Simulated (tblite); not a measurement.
# IPEA1-xTB run of CH4FGaO (SMILES C[O][GaH][F])

Aim: the vertical ionisation energy of CH4FGaO at IPEA1-xTB, from 2 runs. 

Program for the calculation: tblite 0.8.0.

28 further runs of the same task are left out: 28 set aside as unsound or not needed.

## 1. The system as given

The species is CH4FGaO (8 atoms), meant as a singlet with charge 0. SMILES: `C[O][GaH][F]`. Geometry: a GFN2-xTB relaxation, a rough one for these elements and not checked as a minimum. This is one conformer, not always the lowest.

Bond lengths: C1–O2 1.417 Å, O2–Ga3 1.721 Å, Ga3–F4 1.747 Å, C1–H5 1.093 Å, C1–H6 1.093 Å, C1–H7 1.093 Å, Ga3–H8 1.498 Å. Angles: C1–O2–Ga3 146.9°, O2–Ga3–F4 124.8°, O2–C1–H5 108.6°, O2–C1–H6 111.8°, O2–C1–H7 108.9°, O2–Ga3–H8 110.7°, F4–Ga3–H8 124.6°, H5–C1–H6 109.0°, H5–C1–H7 109.4°, H6–C1–H7 109.0°.

## 2. Energy and forces at IPEA1-xTB

The input, start.xyz:

```xyz
8

C      0.436300     1.274010     0.043120
O      0.179900    -0.061870     0.440100
Ga    -0.507920    -1.583530     0.023000
F     -1.318860    -1.930610    -1.485440
H      1.510130     1.460760     0.121260
H      0.116490     1.461310    -0.985240
H     -0.100060     1.951840     0.711520
H     -0.315970    -2.571910     1.131680
```

The input, run.py:

```python
"""IPEA1-xTB energy and gradient"""
import json
import numpy as np
from tblite.interface import Calculator
from tblite.interface import symbols_to_numbers

symbols = list(map(str, np.loadtxt("start.xyz", skiprows=2, usecols=0, dtype=str, ndmin=1)))
numbers = np.array(symbols_to_numbers(symbols))
positions = np.loadtxt("start.xyz", skiprows=2, usecols=(1, 2, 3), ndmin=2) / 0.5291772

xtb = Calculator("IPEA1-xTB", numbers, positions, charge=0, uhf=0)
xtb.set("accuracy", 0.1)
xtb.add("spin-polarization", 1.0)
res = xtb.singlepoint()

print(f"E(total): {res.get('energy'):.8f} Eh")
eps = np.atleast_2d(res.get("orbital-energies")) * 27.211386
occ = np.atleast_2d(res.get("orbital-occupations"))
filled = occ.sum(axis=0) if eps.shape[0] == 1 else occ[0]
homo = np.nonzero(filled > 0.5)[0].max()
print("  MO   occupation   energy/eV")
for i in range(max(0, homo - 4), min(eps.shape[1], homo + 5)):
    print(f"{i + 1:4d} {filled[i]:10.4f} {eps[0, i]:12.4f}")
mu = res.get("dipole") * 2.541746
print(f"Dipole moment: {np.linalg.norm(mu):.4f} D, components " + " ".join(f"{c:.4f}" for c in mu))
q = res.get("charges")
g = res.get("gradient")
print("atom     charge      dE/dx        dE/dy        dE/dz   (Eh/bohr)")
for i, s in enumerate(symbols):
    print(f"{s:<2}{i + 1:<3} {q[i]:9.4f} {g[i, 0]:12.7f} {g[i, 1]:12.7f} {g[i, 2]:12.7f}")
print(f"gradient norm {np.linalg.norm(g):.6f} Eh/bohr")
out = {k: np.asarray(res.get(k)).tolist() for k in ("energy", "gradient", "charges", "dipole", "orbital-energies", "orbital-occupations")}
out.update(symbols=symbols, positions=(positions * 0.529177210903).tolist())
json.dump(out, open("results.json", "w"))
```

On the command line:

```bash
$ python run.py
```

Log:

```text
------------------------------------------------------------
  cycle        total energy    energy error   density error
------------------------------------------------------------
      1     -16.02930375363  -1.6147040E+01   3.3951563E-01
      2     -16.25604097009  -2.2673722E-01   1.8795542E-01
      3     -16.25768236010  -1.6413900E-03   1.0280006E-01
      4     -16.28768192611  -2.9999566E-02   2.4042816E-02
      5     -16.29158474210  -3.9028160E-03   4.4615784E-03
      6     -16.29167027892  -8.5536822E-05   1.7372934E-03
      7     -16.29167978629  -9.5073744E-06   4.5368728E-04
      8     -16.29167980984  -2.3541975E-08   5.2134803E-04
      9     -16.29168170669  -1.8968534E-06   2.1104369E-05
     10     -16.29168170866  -1.9679121E-09   4.3506943E-06
     11     -16.29168170878  -1.2338575E-10   8.7645605E-07
------------------------------------------------------------

 total:                                   0.014 sec
E(total): -16.29168171 Eh
  MO   occupation   energy/eV
   8     1.0000     -14.7271
   9     1.0000     -14.6571
  10     1.0000     -14.1237
  11     1.0000     -12.9849
  12     1.0000     -12.9285
  13     0.0000      -7.1301
  14     0.0000      -6.1497
  15     0.0000      -5.5680
  16     0.0000      -5.1151
Dipole moment: 2.0868 D, components 1.0141 1.3551 1.2206
atom     charge      dE/dx        dE/dy        dE/dz   (Eh/bohr)
C 1      0.0444    0.0041788    0.0115898    0.0019193
O 2     -0.3119    0.0004408   -0.0029291    0.0028913
Ga3      0.3837   -0.0007768    0.0015572   -0.0029409
F 4     -0.2982   -0.0052516   -0.0079817   -0.0055696
H 5      0.0550   -0.0027739   -0.0021662    0.0004283
H 6      0.0467    0.0005231   -0.0029107    0.0031814
H 7      0.0545    0.0011254   -0.0032484   -0.0009795
H 8      0.0257    0.0025343    0.0060892    0.0010698
gradient norm 0.019886 Eh/bohr
```

Wall time 0.42 s (1 thread of Intel Xeon at 2.50GHz (Skylake/Cascade Lake), shared host); peak memory 0.067 GiB.

## 3. The doublet cation

The input, run.py:

```python
import json
import numpy as np
from ase import Atom, Atoms
from tblite.ase import TBLite
from ase.units import Debye

atoms = Atoms([
    Atom("C", (0.436300, 1.274010, 0.043120)),
    Atom("O", (0.179900, -0.061870, 0.440100)),
    Atom("Ga", (-0.507920, -1.583530, 0.023000)),
    Atom("F", (-1.318860, -1.930610, -1.485440)),
    Atom("H", (1.510130, 1.460760, 0.121260)),
    Atom("H", (0.116490, 1.461310, -0.985240)),
    Atom("H", (-0.100060, 1.951840, 0.711520)),
    Atom("H", (-0.315970, -2.571910, 1.131680)),
])
start = atoms.get_positions()

atoms.calc = TBLite(
    method="IPEA1-xTB",
    charge=1,
    multiplicity=2,
    accuracy=0.1,
    spin_polarization=1.0,
)
print(f"Energy: {atoms.get_potential_energy():.6f} eV")
print(f"Dipole: {np.linalg.norm(atoms.get_dipole_moment()) / Debye:.4f} D")
for a, q in zip(atoms, atoms.get_charges()):
    print(f"{a.symbol}{a.index + 1} {q:+.4f}")
print("Forces (eV/angstrom):")
for a, F in zip(atoms, atoms.get_forces()):
    print(f"{a.symbol:<2} {F[0]:11.6f} {F[1]:11.6f} {F[2]:11.6f}")
json.dump(dict(energy=atoms.get_potential_energy(), forces=atoms.get_forces().tolist(), dipole=atoms.get_dipole_moment().tolist(), charges=atoms.get_charges().tolist(),
               symbols=atoms.get_chemical_symbols(), start=start.tolist(), final=atoms.positions.tolist()), open("results.json", "w"))
```

On the command line:

```bash
$ python run.py
```

Log:

```text
------------------------------------------------------------
  cycle        total energy    energy error   density error
------------------------------------------------------------
      1     -15.20507435189  -1.5322811E+01   3.6523941E-01
      2     -15.57496649370  -3.6989214E-01   2.0150419E-01
      3     -15.65975903215  -8.4792538E-02   1.2821943E-01
      4     -15.70049977197  -4.0740740E-02   7.9217352E-02
      5     -15.71677291961  -1.6273148E-02   2.2731329E-02
      6     -15.71780102442  -1.0281048E-03   1.4872425E-02
      7     -15.71834532011  -5.4429569E-04   4.1486394E-03
      8     -15.71836321687  -1.7896764E-05   1.5235794E-03
      9     -15.71836549087  -2.2740019E-06   7.5998926E-04
     10     -15.71836813588  -2.6450052E-06   2.5056943E-04
     11     -15.71836805042   8.5455115E-08   2.1727476E-04
     12     -15.71836818071  -1.3028735E-07   2.8862947E-05
     13     -15.71836818435  -3.6443559E-09   8.2144975E-06
     14     -15.71836818460  -2.4290436E-10   1.0501200E-06
------------------------------------------------------------

 total:                                   0.018 sec
Energy: -427.718584 eV
Dipole: 2.3743 D
C1 +0.0959
O2 -0.1403
Ga3 +0.5391
F4 -0.1652
H5 +0.1833
H6 +0.1842
H7 +0.1766
H8 +0.1264
Forces (eV/angstrom):
C    -0.587808   -3.140780    1.249517
O     0.721047    4.091085   -1.368966
Ga   -0.614182   -1.824423   -0.066573
F     0.430523    0.748652    0.411071
H     0.380977    0.133321   -0.111331
H    -0.067386    0.027680   -0.352011
H    -0.198457    0.297816    0.140605
H    -0.064714   -0.333351    0.097688
```

It took 0.41 s on 1 thread of Intel Xeon at 2.50GHz (Skylake/Cascade Lake), shared host; peak memory 0.067 GiB.

## 4. Summary of results

At IPEA1-xTB:

| quantity | value |
| --- | --- |
| singlet CH4FGaO: total energy | -16.29168 Eh |
| singlet CH4FGaO: dipole moment | 2.09 D |
| singlet CH4FGaO: HOMO energy | -12.93 eV |
| singlet CH4FGaO: LUMO energy | -7.13 eV |
| singlet CH4FGaO: HOMO–LUMO gap | 5.80 eV |
| singlet CH4FGaO: largest force on an atom | 0.641 eV/Å |
| doublet cation: total energy | -15.71837 Eh |
| doublet cation: largest force on an atom | 4.374 eV/Å |
| vertical ionisation energy (to the doublet cation) | 15.601 eV |

What this shows: Removing an electron at fixed nuclei costs 15.60 eV (1505 kJ/mol). The largest force (singlet CH4FGaO) is 0.64 eV/Å: the shape isn't a stationary point for this species at this level. xTB total energies overstate such differences by several eV unless an empirical shift is taken off; none is applied here.
